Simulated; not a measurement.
**Zn started in the widest void in zincblende GaP, 65 atoms, charge +2**

Wanted: path and barrier of the jump (PBEsol and HSE06).

Method: density functional theory, PAW datasets, plane waves.

## 1. The starting cell

65 atoms (32 Ga, 32 P, 1 Zn); a = 10.877 Å, b = 10.877 Å, c = 10.877 Å, α = 90.00°, β = 90.00°, γ = 90.00°. All atoms were shaken off their sites by about 0.02 Å along each axis. Defect site 1: (0.375, 0.375, 0.375).

Plan of the steps: (2) PBEsol relaxation at the single k point (¼, ¼, ¼), on 1 × NVIDIA GB200 with 8 threads of Arm Neoverse-V2; (3) HSE06 single point at the single k point (¼, ¼, ¼), on 1 × NVIDIA GB200 with 8 threads of Arm Neoverse-V2; (4) PBEsol band at the single k point (¼, ¼, ¼), on 1 × NVIDIA GB200 with 8 threads of Arm Neoverse-V2; (5) HSE06 single point at the single k point (¼, ¼, ¼), on 1 × NVIDIA GB200 with 8 threads of Arm Neoverse-V2.

## 2. PBEsol relaxation in the fixed cell

The input, in.yaml:

```yaml
crystal:
  lattice:
    - [10.876976, 0.000000, 0.000000]
    - [0.000000, 10.876976, 0.000000]
    - [0.000000, 0.000000, 10.876976]
  atoms:
    - { symbol: Ga, position: [0.998527, 0.001270, 0.998905] }
    - { symbol: Ga, position: [0.004438, 0.999027, 0.503018] }
    - { symbol: Ga, position: [0.000013, 0.499448, 0.001165] }
    - { symbol: Ga, position: [0.002502, 0.502888, 0.498595] }
    - { symbol: Ga, position: [0.498624, 0.000298, 0.000188] }
    - { symbol: Ga, position: [0.500010, 0.998092, 0.501421] }
    - { symbol: Ga, position: [0.497650, 0.504458, 0.000172] }
    - { symbol: Ga, position: [0.499066, 0.499165, 0.501094] }
    - { symbol: Ga, position: [0.248176, 0.251745, 0.001411] }
    - { symbol: Ga, position: [0.247558, 0.248827, 0.501986] }
    - { symbol: Ga, position: [0.248202, 0.750966, 0.000034] }
    - { symbol: Ga, position: [0.248581, 0.748550, 0.503174] }
    - { symbol: Ga, position: [0.749954, 0.251009, 0.002728] }
    - { symbol: Ga, position: [0.748689, 0.251601, 0.500721] }
    - { symbol: Ga, position: [0.748499, 0.749698, 0.996744] }
    - { symbol: Ga, position: [0.749873, 0.748906, 0.497787] }
    - { symbol: Ga, position: [0.249461, 0.001097, 0.251083] }
    - { symbol: Ga, position: [0.251372, 0.999316, 0.749216] }
    - { symbol: Ga, position: [0.249354, 0.501292, 0.249909] }
    - { symbol: Ga, position: [0.249235, 0.501751, 0.751326] }
    - { symbol: Ga, position: [0.749025, 0.003005, 0.250038] }
    - { symbol: Ga, position: [0.750038, 0.995018, 0.750255] }
    - { symbol: Ga, position: [0.749966, 0.500333, 0.251279] }
    - { symbol: Ga, position: [0.752213, 0.500411, 0.751123] }
    - { symbol: Ga, position: [0.000218, 0.250878, 0.249043] }
    - { symbol: Ga, position: [0.001424, 0.250896, 0.751467] }
    - { symbol: Ga, position: [0.999142, 0.750630, 0.250098] }
    - { symbol: Ga, position: [0.000042, 0.750253, 0.748094] }
    - { symbol: Ga, position: [0.498750, 0.249315, 0.249375] }
    - { symbol: Ga, position: [0.498972, 0.247514, 0.753648] }
    - { symbol: Ga, position: [0.500692, 0.750575, 0.251326] }
    - { symbol: Ga, position: [0.496078, 0.750334, 0.748359] }
    - { symbol: P, position: [0.126887, 0.125561, 0.126090] }
    - { symbol: P, position: [0.123355, 0.122341, 0.624839] }
    - { symbol: P, position: [0.127980, 0.623302, 0.122766] }
    - { symbol: P, position: [0.125897, 0.626097, 0.623803] }
    - { symbol: P, position: [0.623345, 0.125381, 0.125935] }
    - { symbol: P, position: [0.621874, 0.124276, 0.627357] }
    - { symbol: P, position: [0.623217, 0.620867, 0.124861] }
    - { symbol: P, position: [0.624423, 0.624838, 0.624097] }
    - { symbol: P, position: [0.375404, 0.374695, 0.127432] }
    - { symbol: P, position: [0.377220, 0.373453, 0.625634] }
    - { symbol: P, position: [0.373648, 0.872791, 0.122017] }
    - { symbol: P, position: [0.372244, 0.874887, 0.626109] }
    - { symbol: P, position: [0.874986, 0.374315, 0.127838] }
    - { symbol: P, position: [0.875163, 0.376886, 0.626123] }
    - { symbol: P, position: [0.877114, 0.874117, 0.125868] }
    - { symbol: P, position: [0.876214, 0.874515, 0.627689] }
    - { symbol: P, position: [0.372819, 0.126649, 0.375981] }
    - { symbol: P, position: [0.373987, 0.125869, 0.873620] }
    - { symbol: P, position: [0.375854, 0.622373, 0.374905] }
    - { symbol: P, position: [0.377473, 0.624756, 0.872629] }
    - { symbol: P, position: [0.871403, 0.124517, 0.371734] }
    - { symbol: P, position: [0.877243, 0.126099, 0.876611] }
    - { symbol: P, position: [0.875371, 0.625010, 0.379469] }
    - { symbol: P, position: [0.875831, 0.625484, 0.873846] }
    - { symbol: P, position: [0.122729, 0.373380, 0.374430] }
    - { symbol: P, position: [0.122929, 0.375788, 0.874723] }
    - { symbol: P, position: [0.125946, 0.872491, 0.372647] }
    - { symbol: P, position: [0.124768, 0.874356, 0.876899] }
    - { symbol: P, position: [0.627400, 0.377326, 0.373581] }
    - { symbol: P, position: [0.625872, 0.374146, 0.874922] }
    - { symbol: P, position: [0.626636, 0.876109, 0.375832] }
    - { symbol: P, position: [0.624843, 0.875570, 0.871351] }
    - { symbol: Zn, position: [0.373677, 0.376335, 0.374668] }
  symmetry: { detect: false }
kpoints:
  mp_grid: { grid: [1, 1, 1], shift: [0.25, 0.25, 0.25] }
hamiltonian:
  xc: pbesol
total_charge: 2
scf:
  occupations: { method: fermi_dirac, width: 0.01 }
relax:
  f_tol: 0.03
  max_steps: 80
  escape_saddle: false
  adjacent_minimum: "off"
output:
  forces: true
  eigenvalues: true
  populations: true
  charged_corrections: { epsilon: 11.1 }
```

Run with:

```console
$ dft run in.yaml --threads 8 --pin off --max-ram 118750MiB --runs-dir r --events-out ev --progress --plain --backend cuda --devices 0, --max-vram 170GiB
```

The program printed:

```text
Pseudopotentials: kind: paw
Functional definition: PBEsol
  exchange = pbesol_x
  correlation = pbesol_c
Crystal: 65 atoms, lattice volume = 1286.840 Å³
Basis set: ecut = 420 eV, 25269 PW (Γ), exchange–correlation on 150×150×150 points (8 copies of the dense FFT grid, shifted against one another)
Bands: 358, of which v1, the nominal top of the filled ones, is band 293 counted from 1 (292 counted from 0)
Symmetry: 1 space group operations
k-points: 1
Non-local potential: Ga, projectors of the file, l = 0: 2, l = 1: 2, l = 2: 3, l = 3: 1
Non-local potential: P, projectors of the file, l = 0: 2, l = 1: 2, l = 2: 2
Non-local potential: Zn, projectors of the file, l = 0: 2, l = 1: 2, l = 2: 3, l = 3: 1
PAW form: soft (Blöchl's): semilocal exchange-correlation on the pseudo side does not see the compensation charge
PAW frozen core: Ga, regenerated for the run's functional, and the local potential with it (the file was generated under x = pbe(κ = 0.804, μ = 0.2195149727645171), c = pbe(β = 0.06672455060314922))
PAW frozen core: P, regenerated for the run's functional, and the local potential with it (the file was generated under x = pbe(κ = 0.804, μ = 0.2195149727645171), c = pbe(β = 0.06672455060314922))
PAW frozen core: Zn, regenerated for the run's functional, and the local potential with it (the file was generated under x = pbe(κ = 0.804, μ = 0.2195149727645171), c = pbe(β = 0.06672455060314922))
PAW one-centre angular grid: Ga, 590 points (default); XC on 64 Gauss nodes
PAW one-centre angular grid: P, 110 points (default); XC on 64 Gauss nodes
PAW one-centre angular grid: Zn, 590 points (default); XC on 64 Gauss nodes
Initial density: superposition of atomic densities (neutral atoms scaled as one to the charged cell's electrons: chi_scale 0, normalization atom), corrected by the library's trained network
Initial wavefunctions: pseudopotential atomic-orbital guess
Functional: x = pbesol(κ = 0.804, μ = 0.12345679012345678), c = pbesol(β = 0.046)
SCF iter   1: F=—  HF=-146783.538863 eV  |F-HF|=—  |Δ(HF+E_count)|=         —  Δρ=1.20e-2  dr2=1.90e0  ethr=1.77e-3  ⟨swp⟩=8.0  Hψ=1498  notcnv=0
preconditioner: auto → Resta (q_TF=auto, 2.393 Å⁻¹)  ε∞=4.2  [insulator: Δε(μ)=0.841 eV  Ē_g=14.114 eV  σ=0.010 eV  W_gap=1.00  n_scr=304 (ndim 8)  ℏωp=25.1 eV  f_vac=0.012  D(μ)=0.00/eV (n_scr^D=0)  ε∞_Penn≈4.2]
SCF iter   2: F=—  HF=-146782.881098 eV  |F-HF|=—  |Δ(HF+E_count)|=   6.58e-1  Δρ=3.08e-3  dr2=1.60e-1  ethr=3.25e-4  ⟨swp⟩=2.0  Hψ=710  notcnv=0  defer=60
SCF iter   3: F=—  HF=-146782.793662 eV  |F-HF|=—  |Δ(HF+E_count)|=   8.74e-2  Δρ=2.05e-3  dr2=5.06e-2  ethr=2.74e-5  ⟨swp⟩=3.0  Hψ=601  notcnv=0  defer=60
SCF iter   4: F=—  HF=-146782.784845 eV  |F-HF|=—  |Δ(HF+E_count)|=   8.82e-3  Δρ=5.19e-4  dr2=2.59e-3  ethr=8.63e-6  ⟨swp⟩=3.0  Hψ=600  notcnv=0  defer=60
SCF iter   5: F=—  HF=-146782.788773 eV  |F-HF|=—  |Δ(HF+E_count)|=   3.93e-3  Δρ=4.47e-4  dr2=1.92e-3  ethr=4.42e-7  ⟨swp⟩=3.0  Hψ=758  notcnv=0  defer=60
SCF iter   6: F=—  HF=-146782.788151 eV  |F-HF|=—  |Δ(HF+E_count)|=   6.22e-4  Δρ=1.44e-4  dr2=1.74e-4  ethr=3.28e-7  ⟨swp⟩=3.0  Hψ=441  notcnv=0  defer=60
SCF iter   7: F=-146782.788082 eV  HF=-146782.788080 eV  |F-HF|=2.70e-6  |Δ(HF+E_count)|=   7.13e-5  Δρ=2.74e-5  dr2=1.73e-5  ethr=3.84e-9  ⟨swp⟩=12.0  Hψ=2004  notcnv=0
SCF 1 converged in 7 iterations: F = -146782.788082 eV  dr2 = 1.73e-5
relax step   1: F+E_penalty+E_count = -146782.78808228 eV  Δ(F+E_penalty+E_count) = +0.000e0 eV  max|allowed force component| = 1.550e0 eV/Å  Δτ_max = 0.0000 Å  (7 SCF iters, dr2 threshold 2.25e-5 eV, accepted)
[... 11 lines left out ...]
relax step   2: F+E_penalty+E_count = -146783.77713249 eV  Δ(F+E_penalty+E_count) = -9.891e-1 eV  max|allowed force component| = 6.106e-1 eV/Å  Δτ_max = 0.1163 Å  (6 SCF iters, dr2 threshold 1.00e-4 eV, accepted)
[... 7 lines left out ...]
relax step   3: F+E_penalty+E_count = -146783.93072009 eV  Δ(F+E_penalty+E_count) = -1.536e-1 eV  max|allowed force component| = 6.666e-2 eV/Å  Δτ_max = 0.0792 Å  (5 SCF iters, dr2 threshold 2.33e-5 eV, accepted)
[... 8 lines left out ...]
relax step   4: F+E_penalty+E_count = -146783.93273658 eV  Δ(F+E_penalty+E_count) = -2.016e-3 eV  max|allowed force component| = 2.210e-2 eV/Å  Δτ_max = 0.0140 Å  (6 SCF iters, accepted)
SCF converged after 6 iterations
Free energy (F): -146783.932737 eV
Harris-Foulkes:  -146783.932737 eV  (|F-HF|=7.00e-8)
Internal energy: -146783.932737 eV  (E = F + TS)
E sigma→0 (E₀):  -146783.932737 eV
Fermi energy:    7.520692 eV
--- Per-component energies (eV) ---
  E_band       = -1809.769718
  E_kinetic    = 6073.591206
  E_local      = -72243.595821  (includes V_loc(G=0)·N_el)
  E_nonlocal   = 15334.043760
  E_hartree    = 33334.664068
  E_xc         = -4271.175118
  E_vxc        = -3842.887060  (∫ρ·V_xc dr)
  E_paw        = -81907.151986  (= ΣΔE_a)
  E_vpaw       = -13800.216073  (= ΣTr[D̂ρ^β])
  E_aug_tail   = -0.003717  (compensation charges beyond the density's cutoff)
  E_ewald      = -43134.192847
  E_core_change = 29.887719  (= ΣΔE_core)
  E_smearing   = -0.000000  (= −TS)
  E_closure    = -0.000000  (closes the sum)
  E_deformation_potential = 27.477966  (in the stress; not in F)
  Σ components = -146783.932737   (vs F -146783.932737, Δ=0.00e0)
--- Forces (eV/Å), atoms counted from 1 ---
  atom   1  Ga    -0.00372261    -0.00042891    -0.00346566
  atom   2  Ga     0.00198350    -0.00257673     0.00141610
  atom   3  Ga    -0.00286270     0.00266886    -0.00025069
  atom   4  Ga    -0.00202878    -0.00082158    -0.00213997
  atom   5  Ga    -0.00358287    -0.00027860     0.00218537
  atom   6  Ga     0.00205379    -0.00552799    -0.00056602
  atom   7  Ga    -0.00407856     0.00233961    -0.00209243
  atom   8  Ga     0.00423430     0.00884988     0.00869421
  atom   9  Ga    -0.00043520     0.00378018     0.00394727
  atom  10  Ga     0.00103000    -0.00309592    -0.00681068
  atom  11  Ga    -0.00553896     0.00514941     0.00228643
  atom  12  Ga     0.00121481    -0.00293734    -0.00232719
  atom  13  Ga    -0.00108512     0.00471636     0.00050382
  atom  14  Ga    -0.00005954     0.00077455    -0.00241784
  atom  15  Ga     0.00035898     0.00350152    -0.00357196
  atom  16  Ga     0.00278112    -0.00180804    -0.00693401
  atom  17  Ga     0.00068039     0.00504605     0.00553541
  atom  18  Ga     0.00428734     0.00376619     0.00196865
  atom  19  Ga     0.00023920    -0.00956817    -0.00228274
  atom  20  Ga    -0.00101570    -0.00522584     0.00117783
  atom  21  Ga     0.00107876     0.00687847     0.00255728
  atom  22  Ga     0.00052271    -0.00043408     0.00010805
  atom  23  Ga    -0.00524971    -0.00342570    -0.00074492
  atom  24  Ga     0.00036696    -0.00608496    -0.00030628
  atom  25  Ga    -0.00297287     0.00365879     0.00086452
  atom  26  Ga    -0.00045488    -0.00022406     0.00284437
  atom  27  Ga    -0.00057975     0.00439445    -0.00356897
  atom  28  Ga    -0.00298648     0.00281891     0.00178169
  atom  29  Ga    -0.00969412    -0.00480050    -0.00343639
  atom  30  Ga    -0.00079590    -0.00075427     0.00166728
  atom  31  Ga    -0.00316642     0.00169135    -0.00046507
  atom  32  Ga    -0.00546234     0.00109732     0.00303675
  atom  33  P      0.00607931     0.00082904    -0.00001754
  atom  34  P     -0.00178408    -0.00008299     0.00183412
  atom  35  P     -0.00140842     0.00406363    -0.00255780
  atom  36  P      0.00135732    -0.00067843    -0.00225638
  atom  37  P      0.00358711    -0.00049721    -0.00104605
  atom  38  P     -0.00158079     0.00102947    -0.00187432
  atom  39  P     -0.00094324    -0.00283796     0.00199605
  atom  40  P      0.00132734    -0.00168550    -0.00188871
  atom  41  P     -0.00337395    -0.00424836    -0.00132901
  atom  42  P      0.00168064     0.00190432    -0.00624575
  atom  43  P      0.00305059    -0.00200598    -0.00531282
  atom  44  P      0.00419125    -0.00178519     0.00102350
  atom  45  P      0.00030041    -0.00162007    -0.00134707
  atom  46  P     -0.00253976     0.00274204     0.00037588
  atom  47  P      0.00392608    -0.00452784    -0.00339400
  atom  48  P      0.00242078     0.00331961     0.00212780
  atom  49  P     -0.00399516     0.00143437    -0.00712499
  atom  50  P      0.00018632    -0.00505399    -0.00210505
  atom  51  P     -0.00016472    -0.00069602     0.00205888
  atom  52  P      0.00742802    -0.00195524    -0.00156452
  atom  53  P     -0.00213819    -0.00279703    -0.00100587
  atom  54  P      0.00333889    -0.00472445    -0.00085268
  atom  55  P     -0.00216861     0.00017306     0.00576183
  atom  56  P      0.00520325     0.00203636     0.00357349
  atom  57  P      0.00171013    -0.00045778    -0.00482953
  atom  58  P     -0.00008328     0.00001946    -0.00385348
  atom  59  P     -0.00296876    -0.00119984     0.00036971
  atom  60  P     -0.00247507    -0.00341098     0.00332623
  atom  61  P     -0.00526213     0.00163135     0.00044205
  atom  62  P      0.00280686    -0.00018766    -0.00275140
  atom  63  P     -0.00020428    -0.00154183     0.00480685
  atom  64  P      0.00302802    -0.00143599     0.00234539
  atom  65  Zn     0.01440077     0.01110179     0.02210201
  max |Σ_I F_I| component: 1.90e-5 eV/Å
--- Charged-cell corrections in eV (Makov–Payne, q = +2.000 e, ε = 11.100) ---
  F (periodic)     = -146783.932737  (uncorrected; the corrections below are reported, never added to it)
  E_corr1          = +0.676792  (monopole, q²α_M/2εL)
  F Makov-Payne    = -146783.255944  (F + E_corr1; no measured alignment; for a localised charge, not one spread in a band: unchecked)
--- Band table (eV) ---
  k-point 0: bands = [... 281 lower levels ..., "6.0433", "6.0649", "6.1079", "6.1113", "6.1117", "6.2332", "6.2338", "6.5289", "6.5293", "6.5568", "6.9966", "6.9972", "8.0375", "8.9024", "8.9783", "8.9796", "9.1812", "9.4441", "9.4447", "9.5261", "9.5436", "9.6673", "9.6677", "9.6871", ... 53 higher levels ...]
--- Relaxed structure (4 steps of the walk, 4 accepted, 0 SCFs on fresh bases) ---
  F+E_penalty+E_count = -146783.93273658 eV   max|allowed force component| = 2.210e-2 eV/Å
  atoms:
    - { symbol: Ga, position: [0.9990445910676752, -0.0007811678515709141, 0.9995422370207383] }
    - { symbol: Ga, position: [-0.0022365369985373512, 0.9980096656118559, 0.49818781470637746] }
[... 5 atoms left out ...]
    - { symbol: Ga, position: [0.5107428341387947, 0.5106785801968099, 0.5111729583006595] }
[... 1 atom left out ...]
    - { symbol: Ga, position: [0.24061586049438843, 0.24088217580836735, 0.5093787545050698] }
[... 8 atoms left out ...]
    - { symbol: Ga, position: [0.24018345467508412, 0.5093813016281308, 0.24089806935642746] }
[... 9 atoms left out ...]
    - { symbol: Ga, position: [0.5091505960469137, 0.240677828961744, 0.2411068622008607] }
[... 11 atoms left out ...]
    - { symbol: P, position: [0.37415131194829504, 0.37442945653586546, 0.12566121084043422] }
    - { symbol: P, position: [0.3751181694781312, 0.3753019800545659, 0.6245546450648174] }
[... 6 atoms left out ...]
    - { symbol: P, position: [0.37421593606821746, 0.12530358297337288, 0.3746786163211398] }
[... 1 atom left out ...]
    - { symbol: P, position: [0.37505777126586937, 0.624146600139329, 0.37557154514979024] }
[... 13 atoms left out ...]
    - { symbol: Zn, position: [0.3758652011647553, 0.37649915135396456, 0.3757940176519103] }
--- Löwdin populations: 65 sites ---
  site symbol       q [e]
     0     Ga     12.9538
     1     Ga     12.9519
     2     Ga     12.9519
     3     Ga     12.9533
     4     Ga     12.9518
     5     Ga     12.9533
     6     Ga     12.9532
     7     Ga     13.0850
     8     Ga     12.9532
     9     Ga     13.0862
    10     Ga     12.9537
    11     Ga     12.9528
    12     Ga     12.9537
    13     Ga     12.9529
    14     Ga     12.9545
    15     Ga     12.9529
    16     Ga     12.9533
    17     Ga     12.9537
    18     Ga     13.0854
    19     Ga     12.9529
    20     Ga     12.9537
    21     Ga     12.9545
    22     Ga     12.9529
    23     Ga     12.9528
    24     Ga     12.9533
    25     Ga     12.9537
    26     Ga     12.9537
    27     Ga     12.9545
    28     Ga     13.0860
    29     Ga     12.9529
    30     Ga     12.9529
    31     Ga     12.9528
    32      P      4.9456
    33      P      4.9200
    34      P      4.9199
    35      P      4.9452
    36      P      4.9199
    37      P      4.9453
    38      P      4.9452
    39      P      4.9165
    40      P      5.0287
    41      P      5.0311
    42      P      4.9466
    43      P      4.9467
    44      P      4.9466
    45      P      4.9467
    46      P      4.9471
    47      P      4.9461
    48      P      5.0263
    49      P      4.9466
    50      P      5.0337
    51      P      4.9467
    52      P      4.9466
    53      P      4.9472
    54      P      4.9467
    55      P      4.9461
    56      P      5.0269
    57      P      4.9466
    58      P      4.9466
    59      P      4.9472
    60      P      5.0319
    61      P      4.9467
    62      P      4.9467
    63      P      4.9461
    64     Zn     10.5483
  spilling = 0.002974 (of n_electrons = 586.000000)
```

Run time: 3.6 s. Hardware: 1 × NVIDIA GB200 with 8 threads of Arm Neoverse-V2, shared host; peak host memory 2 GiB.

Step by step:

```
accepted step  energy change (eV)  largest force component (eV/Å)  SCF cycles
            1               0.000                           1.550           7
            2              -0.989                           0.611           6
            3              -1.143                           0.067           5
            4              -1.145                           0.022           6
```

Largest shifts, less the median shift:

```
atom  shift (Å)      dx      dy      dz
 Ga8      0.211   0.131   0.125   0.109
Ga29      0.175   0.117  -0.094  -0.090
Ga19      0.163  -0.096   0.087  -0.098
 P40      0.148   0.085   0.080   0.091
Ga10      0.138  -0.072  -0.087   0.080
 P35      0.127  -0.098   0.071  -0.040
 P37      0.123   0.071  -0.070  -0.073
 Ga2      0.088  -0.069  -0.012  -0.053
```

Distances from the placed atom Zn65:

```
atom  before (Å)  after (Å)  own shift (Å)
Ga19       2.349      2.534          0.165
Ga29       2.370      2.536          0.172
 Ga8       2.353      2.540          0.209
Ga10       2.392      2.540          0.140
 P51       2.676      2.694          0.022
 P61       2.760      2.701          0.047
 P42       2.730      2.706          0.033
 P41       2.689      2.721          0.024
```

Spacing of the frontier levels at the single k point (¼, ¼, ¼): 1.04 eV (6.997 to 8.038 eV).

(Part 1 of 2 ends here.)
